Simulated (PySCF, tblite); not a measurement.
# C₆H₇AlClN: geometry, infrared bands and NMR shifts

Aim: predict the infrared bands and NMR shifts of C₆H₇AlClN (`C=[CH][Al]([Cl])[n]1cccc1`).

Computed with tblite 0.8.0 and PySCF 2.14.0, with density-fitted response routines of our own, on a single molecule in the gas phase. Atoms are numbered from 0 throughout.

### 1 Starting geometry

16 atoms, charge 0, multiplicity 1; geometry from: force field or distance geometry start.

Bonds of the start (Å): C0–C1 1.35, C1–Al2 1.97, Al2–Cl3 2.19, Al2–N4 1.92, N4–C5 1.35, C5–C6 1.37, C6–C7 1.38, C7–C8 1.38, C8–N4 1.34, C0–H9 1.08, C0–H10 1.08, C1–H11 1.07, C5–H12 1.08, C6–H13 1.08, C7–H14 1.09, C8–H15 1.08.

### 2 Geometry optimisation with GFN2-xTB

Job settings and geometry (Å):

```
{"job": {"kind": "relax", "xc": "GFN2-xTB", "basis": "xTB"}, "charge": 0, "multiplicity": 1}
C      3.715100     0.475300    -0.238600
C      2.388100     0.704300    -0.292600
Al     1.102400    -0.679600     0.279800
Cl     1.798000    -2.634100     0.991500
N     -0.784000    -0.308000     0.199200
C     -1.360500     0.837600    -0.227400
C     -2.728300     0.738200    -0.149000
C     -2.993400    -0.523200     0.345300
C     -1.774800    -1.144900     0.538700
H      4.098300    -0.472000     0.114400
H      4.395100     1.251300    -0.553300
H      2.012900     1.652000    -0.631900
H     -0.813400     1.707600    -0.559600
H     -3.447400     1.493900    -0.414200
H     -3.979300    -0.944200     0.532800
H     -1.636300    -2.145100     0.925900
```

Run with:

```console
> OMP_NUM_THREADS=1 python probes_run.py task.json out
```

The driver reads the jobs from task.json and runs them one after another.

What it wrote:

```text
step      E/eV     max force
  0    -679.71806    2.371
  1    -679.91042    1.594
  2    -679.98521    1.061
  3    -680.03049    1.046
  4    -680.04599    0.568
  5    -680.06239    0.310
  6    -680.07538    0.303
  7    -680.08081    0.193
  8    -680.08532    0.162
  9    -680.08890    0.152
 10    -680.09169    0.154
 11    -680.09320    0.122
 12    -680.09448    0.132
 13    -680.09633    0.130
 14    -680.09879    0.147
 15    -680.10102    0.125
 16    -680.10233    0.077
 17    -680.10291    0.062
 18    -680.10324    0.062
 19    -680.10351    0.041
 20    -680.10370    0.038
 21    -680.10381    0.027
 22    -680.10389    0.019
 23    -680.10394    0.014
 24    -680.10396    0.013
 25    -680.10398    0.015
 26    -680.10401    0.015
 27    -680.10404    0.013
 28    -680.10406    0.011
 29    -680.10409    0.015
 30    -680.10411    0.017
 31    -680.10414    0.015
 32    -680.10417    0.015
 33    -680.10419    0.011
 34    -680.10420    0.010
 35    -680.10421    0.010
```

Along the way: (not every step is listed)

| step | energy from step 0 (eV) | largest force (eV/Å) |
| --- | --- | --- |
| 0 | 0.0000 | 2.3708 |
| 1 | -0.1924 | 1.5936 |
| 2 | -0.2672 | 1.0607 |
| 3 | -0.3124 | 1.0463 |
| 4 | -0.3279 | 0.5677 |
| 5 | -0.3443 | 0.3100 |
| 6 | -0.3573 | 0.3027 |
| 7 | -0.3628 | 0.1926 |
| 8 | -0.3673 | 0.1618 |
| 10 | -0.3736 | 0.1536 |
| 12 | -0.3764 | 0.1321 |
| 14 | -0.3807 | 0.1465 |
| 16 | -0.3843 | 0.0771 |
| 18 | -0.3852 | 0.0617 |
| 20 | -0.3856 | 0.0378 |
| 22 | -0.3858 | 0.0194 |
| 24 | -0.3859 | 0.0135 |
| 26 | -0.3859 | 0.0151 |
| 28 | -0.3860 | 0.0111 |
| 30 | -0.3860 | 0.0169 |
| 31 | -0.3861 | 0.0146 |
| 32 | -0.3861 | 0.0151 |
| 33 | -0.3861 | 0.0110 |
| 34 | -0.3861 | 0.0097 |
| 35 | -0.3861 | 0.0095 |

Distances of close pairs at the start and the end, largest changes first:

| bond | before (Å) | after (Å) | change (Å) |
| --- | --- | --- | --- |
| Al2–Cl3 | 2.193 | 2.022 | -0.171 |
| Al2–N4 | 1.924 | 1.833 | -0.091 |
| N4–C8 | 1.341 | 1.379 | +0.039 |
| C6–C7 | 1.380 | 1.414 | +0.034 |
| N4–C5 | 1.352 | 1.377 | +0.025 |
| C7–C8 | 1.382 | 1.362 | -0.019 |
| C0–C1 | 1.348 | 1.332 | -0.016 |
| C7–H14 | 1.088 | 1.073 | -0.015 |

The final coordinates are the input of the step that follows.

### 3 Vibrational analysis with GFN2-xTB

Job settings and geometry (Å):

```
{"job": {"kind": "ir", "xc": "GFN2-xTB", "basis": "xTB"}, "charge": 0, "multiplicity": 1}
C      3.629241     0.482202    -0.237926
C      2.318097     0.712174    -0.286395
Al     1.058417    -0.696201     0.285724
Cl     1.637691    -2.514105     0.955379
N     -0.734386    -0.323613     0.200565
C     -1.317410     0.847749    -0.227822
C     -2.673307     0.742874    -0.148521
C     -2.959056    -0.549059     0.351286
C     -1.763948    -1.171073     0.552997
H      4.024112    -0.463155     0.109615
H      4.370619     1.211744    -0.537125
H      1.986294     1.684185    -0.645776
H     -0.706505     1.668349    -0.556619
H     -3.391502     1.494712    -0.413736
H     -3.933446    -0.958496     0.535922
H     -1.552509    -2.159345     0.923405
```

What it wrote:

```text
mode    cm-1     km/mol
  1      32.2      0.08
  2      63.7      0.01
  3      67.9      0.33
  4      89.1      1.75
  5     101.1      0.00
  6     165.9     11.65
  7     212.1      3.12
  8     226.6     10.44
  9     383.7     31.93
 10     423.3     29.92
 11     558.0     91.61
 12     578.4      0.00
 13     599.5      3.69
 14     670.3    147.15
 15     759.8      0.11
 16     765.6     17.62
 17     823.3      3.68
 18     837.4      0.34
 19     839.0      0.00
 20     901.5      8.91
 21     924.2      9.72
 22     966.5     19.75
 23    1031.3     15.85
 24    1051.6     88.57
 25    1073.2      2.63
 26    1085.1     13.52
 27    1175.2      7.39
 28    1214.1    123.56
 29    1231.3     22.37
 30    1292.2      1.38
 31    1397.3     19.02
 32    1398.9      2.31
 33    1449.3     90.07
 34    1557.1      0.32
 35    1614.9      6.70
 36    2969.7     35.54
 37    3038.9     39.56
 38    3053.9     51.65
 39    3103.4     28.33
 40    3123.4     26.43
 41    3149.8     44.60
 42    3160.7     56.00
```

The strongest bands and the atoms that carry them (share of the mass-weighted mode):

| cm⁻¹ | km/mol | atoms |
| --- | --- | --- |
| 558 | 91.6 | Al2 56 %, Cl3 17 %, C1 12 % |
| 670 | 147.2 | Al2 56 %, C1 22 %, Cl3 11 % |
| 1052 | 88.6 | H12 26 %, H15 26 %, N4 16 %, H14 11 % |
| 1214 | 123.6 | N4 36 %, C6 18 %, C7 16 % |
| 1449 | 90.1 | C8 29 %, C5 29 %, C7 13 %, C6 13 % |
| 3054 | 51.6 | H9 56 %, H10 33 % |
| 3150 | 44.6 | H13 47 %, H14 42 % |
| 3161 | 56.0 | H14 48 %, H13 41 % |

### 4 Nuclear shieldings: PBE0/pcSseg-1

Settings changed since step 3:

```diff
@@ -1,2 +1,2 @@
-{"job": {"kind": "ir", "xc": "GFN2-xTB", "basis": "xTB"}, "charge": 0, "multiplicity": 1}
+{"job": {"kind": "nmr", "xc": "PBE0", "basis": "pcSseg-1"}, "charge": 0, "multiplicity": 1}
 C      3.629241     0.482202    -0.237926
```

Method: GIAO PBE0/pcSseg-1 NMR shielding, non-relativistic, gas phase.

What it wrote:

```text
coarse grid: 15168 points
cycle   1  E = -989.5073377539  dE =  1.363e+00  |g| = 5.223e-01  |ddm| = 3.871e+00
cycle   2  E = -989.4752090520  dE =  3.213e-02  |g| = 6.413e-01  |ddm| = 1.129e+00
cycle   3  E = -989.5822611470  dE = -1.071e-01  |g| = 9.736e-02  |ddm| = 6.738e-01
cycle   4  E = -989.5841016714  dE = -1.841e-03  |g| = 5.158e-02  |ddm| = 1.303e-01
cycle   5  E = -989.5847066322  dE = -6.050e-04  |g| = 1.209e-02  |ddm| = 4.495e-02
cycle   6  E = -989.5847345617  dE = -2.793e-05  |g| = 4.062e-03  |ddm| = 1.139e-02
cycle   7  E = -989.5847379537  dE = -3.392e-06  |g| = 1.012e-03  |ddm| = 3.438e-03
final grid: 139480 points
cycle   8  E = -989.6342521024  dE = -3.110e-05  |g| = 8.617e-03  |ddm| = 2.782e-02
cycle   9  E = -989.6342457700  dE =  6.332e-06  |g| = 9.996e-03  |ddm| = 1.498e-02
cycle  10  E = -989.6342705058  dE = -2.474e-05  |g| = 1.133e-03  |ddm| = 8.216e-03
cycle  11  E = -989.6342707365  dE = -2.307e-07  |g| = 4.472e-04  |ddm| = 1.070e-03
cycle  12  E = -989.6342707823  dE = -4.580e-08  |g| = 6.655e-05  |ddm| = 3.676e-04
cycle  13  E = -989.6342707831  dE = -7.783e-10  |g| = 3.673e-05  |ddm| = 1.004e-04
cycle  14  E = -989.6342707834  dE = -3.320e-10  |g| = 9.312e-06  |ddm| = 3.625e-05
converged SCF energy = -989.6342707834

GIAO shielding tensors (ppm)
atom      isotropic    diamagn.    paramagn.     s11        s22        s33       span
  0 C       30.371     251.321    -220.950   -104.286     30.175    165.224    269.510
  1 C       45.059     258.869    -213.810    -69.380     28.470    176.087    245.467
  2 Al     400.595     799.609    -399.014    352.806    387.079    461.901    109.096
  3 Cl     989.595    1150.785    -161.189    861.180   1039.232   1068.373    207.193
  4 N       67.285     326.578    -259.293     -9.657     11.619    199.892    209.549
  5 C       59.437     250.613    -191.176    -20.587     60.694    138.204    158.791
  6 C       68.700     257.283    -188.583    -17.162     60.753    162.509    179.671
  7 C       68.750     257.806    -189.056    -17.729     61.338    162.641    180.369
  8 C       58.062     249.006    -190.944    -23.913     60.261    137.839    161.752
  9 H       24.873      29.747      -4.874     21.342     23.221     30.058      8.716
 10 H       24.582      27.177      -2.596     21.647     23.905     28.192      6.545
 11 H       24.821      32.245      -7.424     22.967     23.522     27.973      5.005
 12 H       24.744      32.777      -8.034     20.468     26.006     27.757      7.289
 13 H       24.987      31.711      -6.724     22.492     25.512     26.958      4.466
 14 H       24.980      31.035      -6.055     22.444     25.481     27.016      4.572
 15 H       24.594      30.415      -5.822     19.808     25.203     28.770      8.961
```

It took 70 s on 1 thread of Arm Neoverse N1, shared host; peak memory 0.9 GiB.

The references, computed at this level on geometries of the same kind, shield at (ppm): 1H TMS 31.72, 13C TMS 186.9, 15N NH3 267.7, 27Al AlH4- 490.0, 35Cl HCl 950. Their shielding less the atom's gives the shift. The references are single molecules in the gas phase, so shifts against H2O, NH3, PH3, H3PO4 or CFCl3 are not on the usual liquid scales and can be off by tens of ppm. Shifts against hydride references such as AlH4− lie on their own scale. Atoms listed in one row are averaged.

| atoms | environment | σ (ppm) | δ (ppm) |
| --- | --- | --- | --- |
| C0 | terminal =CH2 carbon | 30.4 | 156.6 |
| C1 | alkene CH | 45.1 | 141.9 |
| C5, C8 | aromatic CH next to a ring nitrogen | 58.7 | 128.2 |
| C6, C7 | aromatic CH | 68.7 | 118.2 |
| H10 | hydrogen on a terminal =CH2 carbon | 24.58 | 7.14 |
| H12, H15 | hydrogen on an aromatic CH next to a ring nitrogen | 24.67 | 7.05 |
| H11 | hydrogen on an alkene CH | 24.82 | 6.90 |
| H9 | hydrogen on a terminal =CH2 carbon | 24.87 | 6.84 |
| H13, H14 | hydrogen on an aromatic CH | 24.98 | 6.73 |
| Al2 | aluminium bonded to C, Cl, N | 400.6 | 89.4 |
| Cl3 | chlorine bonded to Al | 990 | -40 |
| N4 | pyrrole-type ring nitrogen | 67.3 | 200.4 |

Charges from the same density, by scheme (e):

| atoms | Mulliken | IAO | Hirshfeld | ESP fit |
| --- | --- | --- | --- | --- |
| C0 | -0.15 | -0.25 | -0.08 | -0.23 |
| C1 | -0.53 | -0.49 | -0.20 | -0.50 |
| Al2 | 1.10 | 1.04 | 0.57 | 0.84 |
| Cl3 | -0.34 | -0.32 | -0.16 | -0.27 |
| N4 | -0.78 | -0.39 | -0.17 | -0.09 |
| C5, C8 | 0.15 | -0.11 | -0.05 | -0.24 |
| C6, C7 | -0.16 | -0.22 | -0.10 | -0.20 |

Mayer bond orders: C0–C1 1.95, C1–Al2 0.89, Al2–Cl3 1.03, Al2–N4 0.78, N4–C5 1.11, C5–C6 1.56, C6–C7 1.32, C7–C8 1.57, C8–N4 1.10.

Ring of atoms N4, C5, C6, C7, C8: NICS(0) -12.7, NICS(1) -11.0, NICS(1)zz -29.9 ppm (means of both faces).

### 5 Outcome

| quantity | value |
| --- | --- |
| strongest single infrared mode (GFN2-xTB) | 670 cm⁻¹, 147 km/mol |
| zero-point energy (GFN2-xTB) | 70.3 kcal/mol |
| 13C shifts against TMS (PBE0/pcSseg-1, means over atoms taken as alike) | 156.6, 141.9, 128.2, 118.2 ppm |
| 1H shifts against TMS (PBE0/pcSseg-1, means over atoms taken as alike) | 7.14, 7.05, 6.90, 6.84, 6.73 ppm |
| 27Al shifts against AlH4- (PBE0/pcSseg-1) | 89.4 ppm |
| 35Cl shifts against HCl (PBE0/pcSseg-1) | -40 ppm |
| 15N shifts against NH3 (PBE0/pcSseg-1) | 200.4 ppm |

What this shows: Relaxing lowered the energy by 0.386 eV in 35 steps; the close pair that moved most is Al2–Cl3, from 2.193 to 2.022 Å. No mode is imaginary among the 42: a minimum at this level. The strongest single mode, at 670 cm⁻¹, moves mainly Al2. Unscaled tight-binding wavenumbers are off by several per cent, some by more. Its intensities can rank the bands wrongly. C0 (terminal =CH2 carbon) lies farthest downfield among carbon, at 156.6 ppm; an sp2 carbon of a C=C bond. At PBE0/pcSseg-1: Shielding is most anisotropic at C0 (span 270 ppm, paramagnetic term -221 ppm). NICS(1)zz of -30 ppm above the planar ring from N4 marks a diatropic (aromatic) ring current.
